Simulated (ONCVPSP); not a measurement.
# Phosphorus: generating and testing an ONCV potential

Task: generate the file, and judge it by its errors in other configurations, its logarithmic derivatives, its ghosts and its cutoff.

The numbers are computed with ONCVPSP 4.0.1.1 (patched build) (PBE, scalar-relativistic, spin-unpolarised reference atom).

### 1 Starting point

Typed settings, in words:

```
element                 : phosphorus (P, Z = 15)
type                    : optimised norm-conserving Vanderbilt (ONCV)
frozen core             : [He]
valence charge          : 13
reference configuration : 2s2 2p6 3s2 3p3
partial waves           : 2s+3s: rc 0.90 bohr, ncon 5, nbas 10, qcut 14 1/bohr, 2 projectors; 2p+3p: rc 0.95 bohr, ncon 4, nbas 7, qcut 12.6 1/bohr, 2 projectors; d scattering state at 0.04 Ha: rc 0.95 bohr, ncon 4, nbas 9, qcut 12 1/bohr, 2 projectors, debl 2.2 Ha
local potential         : polynomial inside 0.70 bohr (lpopt 5, dvloc0 0 Ha)
core correction         : Teter function, fcfact 1.75, rcfact 1.7
```

The nodes and maxima of the atom's own shells, from an earlier all-electron run, set the scale for the radii.

All-electron outer shells of the reference configuration (PBE, scalar-relativistic, ld1.x):

```json
{"shell": "1s", "level (eV)": "-2084.17", "outermost node (bohr)": "–", "outermost maximum (bohr)": "0.07"}
{"shell": "2s", "level (eV)": "-173.99", "outermost node (bohr)": "0.14", "outermost maximum (bohr)": "0.42"}
{"shell": "2p", "level (eV)": "-124.49", "outermost node (bohr)": "–", "outermost maximum (bohr)": "0.36"}
{"shell": "3s", "level (eV)": "-13.97", "outermost node (bohr)": "0.65", "outermost maximum (bohr)": "1.58"}
{"shell": "3p", "level (eV)": "-5.51", "outermost node (bohr)": "0.64", "outermost maximum (bohr)": "1.83"}
```

### 2 Generation

Input file P.dat:

```
# ATOM AND REFERENCE CONFIGURATION
# atsym  z   nc   nv     iexc    psfile
  P 15.00    1    4        4      upf
#
#   n    l    f
    1    0    2.00
    2    0    2.00
    2    1    6.00
    3    0    2.00
    3    1    3.00
#
# PSEUDOPOTENTIAL AND OPTIMIZATION
# lmax
    2
#
#   l,   rc,      ep,       ncon, nbas, qcut
    0    0.90    0.00    5   10   14.00
    1    0.95    0.00    4    7   12.60
    2    0.95    0.04    4    9   12.00
#
# LOCAL POTENTIAL
# lloc, lpopt,  rc(5),   dvloc0
    4    5    0.70    0.00
#
# VANDERBILT-KLEINMAN-BYLANDER PROJECTORs
# l, nproj, debl
    0    2    2.60
    1    2    3.00
    2    2    2.20
#
# MODEL CORE CHARGE
# icmod, fcfact, rcfact
    3    1.75    1.70
#
# LOG DERIVATIVE ANALYSIS
# epsh1, epsh2, depsh
   -8.00    5.00    0.04
#
# OUTPUT GRID
# rlmax, drl
    6.00    0.01
#
# TEST CONFIGURATIONS
# ncnf
    4
# nvcnf
#   n    l    f
    4
    2    0    2.00
    2    1    6.00
    3    0    2.00
    3    1    2.00
#
    4
    2    0    2.00
    2    1    6.00
    3    0    2.00
    3    1    1.00
#
    4
    2    0    2.00
    2    1    6.00
    3    0    2.00
    3    1    0.00
#
    4
    2    0    2.00
    2    1    6.00
    3    0    1.00
    3    1    0.00
#
```

Launch:

```sh
$ oncvpsp.x < P.dat > P.out
```

What the program wrote to P.out (without the consistency checks and plot data):

```text
ONCVPSP  (Optimized Norm-Conservinng Vanderbilt PSeudopotential)
scalar-relativistic version 4.0.1.1, modified

#   n    l    f        energy (Ha)
    1    0    2.00    -7.6591891E+01
    2    0    2.00    -6.3940627E+00
    2    1    6.00    -4.5750485E+00
    3    0    2.00    -5.1336413E-01
    3    1    3.00    -2.0237180E-01

Reference configufation results
  iterations    26
  all-electron total energy (Ha)   -3.41902143D+02

Begin loop to  construct optimized pseudo wave functions
and semi-local pseudopoentials for all angular momenta

Calculating optimized projector #   1

 for l=   0

    Fraction of norm inside rc  0.938527
    Optimizing pswf for qcut=  13.98 a_B^-1,  ecut=  97.77 Ha
    Residual kinetic energy error=  4.63D-06 Ha

    Energy error per electron        Cutoff
         Ha          eV             Ha
         0.01000     0.27211       27.03
         0.00100     0.02721       57.03
         0.00010     0.00272       77.46
         0.00001     0.00027       90.98

Calculating optimized projector #   2

 for l=   0

    Fraction of norm inside rc  0.052646
    Optimizing pswf for qcut=  13.98 a_B^-1,  ecut=  97.77 Ha
    Residual kinetic energy error=  2.27D-06 Ha

    Energy error per electron        Cutoff
         Ha          eV             Ha
         0.01000     0.27211       21.64
         0.00100     0.02721       32.91
         0.00010     0.00272       71.18
         0.00001     0.00027       87.44

Calculating optimized projector #   1

 for l=   1

    Fraction of norm inside rc  0.950606
    Optimizing pswf for qcut=  12.59 a_B^-1,  ecut=  79.26 Ha
    Residual kinetic energy error=  7.15D-04 Ha

    Energy error per electron        Cutoff
         Ha          eV             Ha
         0.01000     0.27211       66.36
         0.00100     0.02721       77.25
         0.00010     0.00272      158.93
         0.00001     0.00027      229.91

Calculating optimized projector #   2

 for l=   1

    Fraction of norm inside rc  0.038828
    Optimizing pswf for qcut=  12.59 a_B^-1,  ecut=  79.26 Ha
    Residual kinetic energy error=  3.67D-04 Ha

    Energy error per electron        Cutoff
         Ha          eV             Ha
         0.01000     0.27211       57.08
         0.00100     0.02721       72.79
         0.00010     0.00272      116.59
         0.00001     0.00027      208.77

   Wellstate for l =  2  n =  3
     eigenvalue =   0.0400
     asymptotic potential =   0.5400
     half-point radius = 40.3754

   Wellstate for l =  2  n =  4
     eigenvalue =   2.2400
     asymptotic potential =   2.7400
     half-point radius =  2.6280

Calculating optimized projector #   1

 for l=   2

    Fraction of norm inside rc  0.000318
    Optimizing pswf for qcut=  12.02 a_B^-1,  ecut=  72.22 Ha
    Residual kinetic energy error=  4.55D-08 Ha

    Energy error per electron        Cutoff
         Ha          eV             Ha
         0.01000     0.27211        0.49
         0.00100     0.02721        5.03
         0.00010     0.00272       18.78
         0.00001     0.00027       36.39

Calculating optimized projector #   2

 for l=   2

    Fraction of norm inside rc  0.105973
    Optimizing pswf for qcut=  12.02 a_B^-1,  ecut=  72.22 Ha
    Residual kinetic energy error=  3.38D-05 Ha

    Energy error per electron        Cutoff
         Ha          eV             Ha
         0.01000     0.27211       34.50
         0.00100     0.02721       52.16
         0.00010     0.00272       66.50
         0.00001     0.00027       99.72

Construct Vanderbilt / Kleinmman-Bylander projectors

B matrix Hermiticity error, ll=   0
   1   2    7.8860E-04

  Orthonormal projector coefficients  5.3526E+01  2.9116E+00

B matrix Hermiticity error, ll=   1
   1   2    4.1351E-04

  Orthonormal projector coefficients -1.2610E+01 -4.9436E+00

B matrix Hermiticity error, ll=   2
   1   2    3.6782E-06

  Orthonormal projector coefficients -5.8836E+00 -1.3367E+00

Model core correction analysis
  based on d2Exc/dn_idn_j

d2excae - all-electron derivatives

   -9.146058D-02   -8.205153D-02   -5.425251D-03   -2.809983D-03
   -8.205301D-02   -8.999544D-02   -5.666356D-03   -3.845513D-03
   -5.424995D-03   -5.666224D-03   -3.600912D-02   -2.855045D-02
   -2.810026D-03   -3.845631D-03   -2.855124D-02   -2.687748D-02

d2excps - pseudofunction derivatives with no core correction

   -9.505341D-02   -8.342887D-02   -6.496816D-03   -3.473227D-03
   -8.342972D-02   -8.662188D-02   -5.351138D-03   -3.562930D-03
   -6.497930D-03   -5.350982D-03   -3.608509D-02   -2.856136D-02
   -3.473421D-03   -3.563060D-03   -2.856214D-02   -2.685976D-02

rms 2nd derivative error    1.405923E-03

rmatch, rhocmatch    0.1836  118.1120

Teter function model core charge with specified parameters

d2excps - pseudofunction derivatives with core correction

   -8.452168D-02   -8.157191D-02   -5.479327D-03   -3.337479D-03
   -8.157115D-02   -8.580048D-02   -5.167976D-03   -3.491382D-03
   -5.479036D-03   -5.167803D-03   -3.598735D-02   -2.854882D-02
   -3.337537D-03   -3.491534D-03   -2.854961D-02   -2.685464D-02

rms 2nd derivative error    2.054250E-03

Pseudoatom total energy -121.797669

Diagnostic tests using Vanderbilt-Kleinman-Bylander pseudopotentials
  1 or more projectors used as specified by nproj input data

   l    rcore       rmatch      e in        delta e   norm test  slope test

   0   0.9016414   0.9290172  -6.3940627   0.0002170   0.9998009   0.9998110
   0   0.9016414   0.9290172  -0.5133641   0.0000504   1.0001945   1.0000813

   1   0.9515151   0.9804051  -4.5750485  -0.0000091   1.0002083   1.0002137
   1   0.9515151   0.9804051  -0.2023718   0.0000179   1.0000815   1.0000714

   2   0.9515151   0.9804051   0.0400000   0.0000439   1.0001092   1.0001092
   2   0.9515151   0.9804051   2.2400000   0.0000670   1.0001810   1.0001810

 Testing for bound ghosts
   n   l    E NL Schr. Eq   E Basis Diag.   E Cutoff

   1   0       -6.393846       -6.393835    551.96
   2   0       -0.513314       -0.242664    551.96

   2   1       -4.575058       -4.575030    247.09
   3   1       -0.202354        0.124850    247.09

 Testing for highly-localized positive-energy ghosts
       l    <radius>/rc     E Basis Diag.   E Cutoff

       0        0.231669       88.393261    551.96  WARNING - GHOST(+)

Test configuration 0

   n   l     f        eae           eps        diff
   1   0  2.0000  -76.59189075
   2   0  2.0000   -6.39406272   -6.39384569    2.17D-04
   2   1  6.0000   -4.57504848   -4.57505756   -9.08D-06
   3   0  2.0000   -0.51336413   -0.51331369    5.04D-05
   3   1  3.0000   -0.20237180   -0.20235388    1.79D-05

    Total energies and differences
      AE_ref= -3.41902143D+02  AE_tst= -3.41902143D+02  dif=  0.00D+00
      PS_ref= -1.21797669D+02  PS_tst= -1.21797669D+02  dif=  1.42D-14
      PSP excitation error= -1.42D-14

Test configuration 1

   n   l     f        eae           eps        diff
   1   0  2.0000  -76.99054902
   2   0  2.0000   -6.78485345   -6.78425718    5.96D-04
   2   1  6.0000   -4.96658816   -4.96525374    1.33D-03
   3   0  2.0000   -0.85579034   -0.85573132    5.90D-05
   3   1  2.0000   -0.52239719   -0.52232614    7.11D-05

    Total energies and differences
      AE_ref= -3.41902143D+02  AE_tst= -3.41544589D+02  dif=  3.58D-01
      PS_ref= -1.21797669D+02  PS_tst= -1.21440133D+02  dif=  3.58D-01
      PSP excitation error=  1.78D-05

Test configuration 2

   n   l     f        eae           eps        diff
   1   0  2.0000  -77.48150135
   2   0  2.0000   -7.25895834   -7.25789170    1.07D-03
   2   1  6.0000   -5.44219278   -5.43834764    3.85D-03
   3   0  2.0000   -1.24787342   -1.24777737    9.61D-05
   3   1  1.0000   -0.89209700   -0.89186395    2.33D-04

    Total energies and differences
      AE_ref= -3.41902143D+02  AE_tst= -3.40840950D+02  dif=  1.06D+00
      PS_ref= -1.21797669D+02  PS_tst= -1.20736595D+02  dif=  1.06D+00
      PSP excitation error=  1.19D-04

Test configuration 3

   n   l     f        eae           eps        diff
   1   0  2.0000  -78.05541584
   2   0  2.0000   -7.80532563   -7.80368699    1.64D-03
   2   1  6.0000   -5.99094681   -5.98322206    7.72D-03
   3   0  2.0000   -1.67625132   -1.67605603    1.95D-04

    Total energies and differences
      AE_ref= -3.41902143D+02  AE_tst= -3.39748055D+02  dif=  2.15D+00
      PS_ref= -1.21797669D+02  PS_tst= -1.19644034D+02  dif=  2.15D+00
      PSP excitation error=  4.53D-04

Test configuration 4

   n   l     f        eae           eps        diff
   1   0  2.0000  -78.74429114
   2   0  2.0000   -8.45633806   -8.45830077   -1.96D-03
   2   1  6.0000   -6.64442779   -6.63574911    8.68D-03
   3   0  1.0000   -2.14852655   -2.14874252   -2.16D-04

    Total energies and differences
      AE_ref= -3.41902143D+02  AE_tst= -3.37836883D+02  dif=  4.07D+00
      PS_ref= -1.21797669D+02  PS_tst= -1.17732808D+02  dif=  4.06D+00
      PSP excitation error=  3.99D-04
```

It took 4.5 s on 1 thread of Intel Xeon Platinum 8488C, shared host.

Partial waves on a coarse radial grid (AE all-electron, PS pseudo):

```csv
r (bohr),2s AE,2s PS
0.047,-0.6624,0.2404
0.095,-0.4597,0.4777
0.142,0.0060,0.6945
0.190,0.4915,0.8923
0.237,0.8806,1.0568
0.285,1.1651,1.1904
0.332,1.3376,1.2840
0.380,1.4252,1.3412
0.427,1.4437,1.3604
0.475,1.4128,1.3453
0.522,1.3492,1.3017
0.570,1.2629,1.2341
0.617,1.1663,1.1513
0.665,1.0626,1.0565
0.712,0.9609,0.9591
0.760,0.8601,0.8599
0.807,0.7666,0.7667
0.855,0.6777,0.6778
0.902,0.5979,0.5980
0.950,0.5238,0.5239
0.997,0.4585,0.4586
1.045,0.3991,0.3992
1.092,0.3475,0.3476
1.140,0.3010,0.3010
1.187,0.2611,0.2611
1.235,0.2253,0.2253
```

Densities times 4π (e/bohr³); a dash where the program caps the true core:

```csv
r (bohr),pseudo valence,true core,model core
0.047,63.64,–,192.3
0.142,98.3,393.9,106
0.237,130.1,26.28,29.69
0.332,128.3,1.846,3.314
0.427,96.31,0.134,0.04981
0.522,57.54,0.01006,0.004321
0.617,29.15,0.0007768,2.772e-05
0.712,13.83,6.117e-05,0.0001393
0.807,6.924,4.878e-06,9.442e-06
0.902,3.952,3.937e-07,4.658e-06
0.997,2.597,0,0
1.092,1.954,0,0
1.187,1.631,0,0
```

### 3 Transferability, from the output's test configurations

Excitation and ionisation energies from 2s2 2p6 3s2 3p3, with the error of the potential.

| valence configuration | charge | ΔE all-electron (eV) | error AE − PS (meV) |
| --- | --- | --- | --- |
| 2s2 2p6 3s2 3p2 | +1 | 9.730 | +0.5 |
| 2s2 2p6 3s2 3p1 | +2 | 28.877 | +3.2 |
| 2s2 2p6 3s2 3p0 | +3 | 58.616 | +12 |
| 2s2 2p6 3s1 3p0 | +4 | 110.621 | +11 |

### 4 Does it scatter like the atom?

Taken from the files of the generation run. The phase is arctan(r·R′/R) of the radial function R, unwrapped, with energies in Ha. A pole is an energy at which the radial function vanishes at the test radius. The pseudo phase is shifted by a multiple of π to meet the all-electron one at the reference energy. Levels narrower than the energy grid can be missing from the poles. The last column is the largest difference on the grid between −0.5 and +0.5 Ha.

```tsv
channel	radius (bohr)	reference (Ha)	poles AE	poles PS	window around the reference with phases within 0.05 rad (Ha)	largest difference near zero (rad)
s	0.91	-0.51	-5.25	-5.24	the whole range	0.000
p	0.96	-0.20	-3.87	-3.87	the whole range	0.000
d	0.96	0.04	none	none	the whole range	0.000
```

Phases (rad) along the scan:

```
E (Ha)    s AE    s PS    d AE    d PS
 -7.96   0.073   0.074   1.238   1.238
 -7.24  -0.751  -0.751   1.219   1.219
 -6.52  -1.240  -1.240   1.196   1.196
 -5.80  -1.467  -1.467   1.170   1.170
 -5.08  -1.595  -1.595   1.138   1.138
 -4.36  -1.683  -1.682   1.099   1.099
 -3.64  -1.752  -1.751   1.050   1.050
 -2.92  -1.814  -1.813   0.987   0.987
 -2.20  -1.875  -1.875   0.902   0.902
 -1.48  -1.940  -1.940   0.786   0.786
 -0.76  -2.016  -2.016   0.619   0.619
 -0.04  -2.110  -2.110   0.378   0.378
  0.68  -2.231  -2.231   0.047   0.047
  1.40  -2.397  -2.397  -0.334  -0.334
  2.12  -2.629  -2.627  -0.674  -0.674
  2.84  -2.939  -2.934  -0.925  -0.925
  3.56  -3.300  -3.290  -1.099  -1.099
  4.28  -3.635  -3.621  -1.222  -1.222
  5.00  -3.892  -3.878  -1.313  -1.313
```

### 5 Convergence and ghost test

Read off the output, the cutoffs (Ha) at which the residual kinetic energy of the hardest occupied pseudo-wave falls to 1 and 0.1 mHa per electron: 77 Ha and 159 Ha.

The program's own ghost test: no bound ghost flagged; GHOST(+) flagged for s at 2405.3 eV.

Cutoff (Ha) at which the first wave of each channel reaches a given error (Ha per electron):

```
  error     s      p     d
1.0e-02  27.0   66.4   0.5
3.2e-03  31.8   71.6   2.0
1.0e-03  57.0   77.3   5.0
3.2e-04  68.5  108.2  10.6
1.0e-04  77.5  158.9  18.8
3.2e-05  84.8  176.8  27.7
1.0e-05  91.0  229.9  36.4
```

### 6 Results

```
                                                quantity                         value
  cutoffs for 1 and 0.1 mHa per electron, occupied waves              77 Ha and 159 Ha
                                            bound ghosts                    none found
                                          GHOST(+) flags                  s at 2405 eV
                            largest test error (AE − PS)  +12 meV, for 2s2 2p6 3s2 3p0
largest phase difference near zero energy, channels read                     0.000 rad
 rms error of d²Exc/dn², without and with the model core             1.41 and 2.05 mHa
```

In words: The worst unpolarised test, 2s2 2p6 3s2 3p0, is off by 12 meV on 58.6 eV; by total energies transferability rates as good. It counts as very hard, with 77 Ha needed at the looser tolerance. It is free of bound ghosts as far as tested. Near zero energy the phases of the channels with partial waves agree within 0.001 rad. The program also flags highly localised states, GHOST(+) (s).
